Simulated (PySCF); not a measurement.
# C3N3Sm (Sm(NC)3): the cost of one run

The runs use PySCF 2.14.0; PBE0, Sm lcecp-1-SVP with ECP51, N def2-SVP, C def2-SVP; scalar-relativistic core potentials, no spin–orbit coupling.

4 further runs of the same task are left out: 2 for a known fault of the program, 2 that didn't finish.

## Step 1: Starting geometry

7 atoms, charge 0, spin multiplicity 1.

Bond lengths: Sm1–N2 2.251 Å, Sm1–N4 2.251 Å, Sm1–N6 2.251 Å, N2–C3 1.187 Å, N4–C5 1.187 Å, N6–C7 1.187 Å. Angles: N2–Sm1–N4 120.0°, N2–Sm1–N6 120.0°, N4–Sm1–N6 120.0°, Sm1–N2–C3 180.0°, Sm1–N4–C5 180.0°, Sm1–N6–C7 180.0°.

Geometry (Å):

```mol
C3N3Sm
  3D, bonds by distance, orders not assigned

  7  6  0  0  0  0  0  0  0  0999 V2000
    0.0000   -0.0000    0.0000 Sm  0  0
    2.2506    0.0000   -0.0000 N   0  0
    3.4376    0.0000   -0.0000 C   0  0
   -1.1253    1.9490   -0.0000 N   0  0
   -1.7188    2.9771   -0.0000 C   0  0
   -1.1253   -1.9490    0.0000 N   0  0
   -1.7188   -2.9771    0.0000 C   0  0
  1  2  8  0
  1  4  8  0
  1  6  8  0
  2  3  8  0
  4  5  8  0
  6  7  8  0
M  END
```

Formal oxidation states: Sm +3. Each metal's 5 4f electrons lie in its core potential, so multiplicities, spins and levels count the valence alone. An earlier session relaxed this geometry at PBE0, Sm lcecp-1-SVP with ECP51, N def2-SVP, C def2-SVP (singlet, point group D3h).

Its energy there is -312.744198 Eh.

## Step 2: Atoms moved at random, σ = 0.1 Å

run.py (the lines that set the calculation)

```python
mol = gto.M(atom='''
Sm    -0.07819    -0.01179    -0.00111
N      2.29607     0.22849    -0.07045
C      3.43070    -0.20297     0.02393
N     -1.06214     1.94118     0.05316
C     -1.73395     3.04889    -0.07364
N     -1.11745    -2.08424    -0.01757
C     -1.73504    -2.91956     0.08568''',
    basis={'Sm': 'lcecp-1-SVP', 'N': 'def2-SVP', 'C': 'def2-SVP'},
    ecp={'Sm': 'lcecp-1-SVP'},
    charge=0, spin=0)
mf = dft.RKS(mol, xc='PBE0')
mf.grids.atom_grid = (50, 194)  # f atoms: unpruned, at least (60, 302)
mf = mf.density_fit()  # fitting sets: Sm AutoAux, N def2-universal-JKFIT, C def2-universal-JKFIT
mf.conv_tol = 1e-08; mf.max_cycle = 55
mf.kernel(dm0)  # dm0: the density of the relaxed state
```

Command:

```console
> OMP_NUM_THREADS=2 python run.py
```

**Question.** How long does this run take on 2 threads of Arm Neoverse N1, shared host?

About 9.7 s.
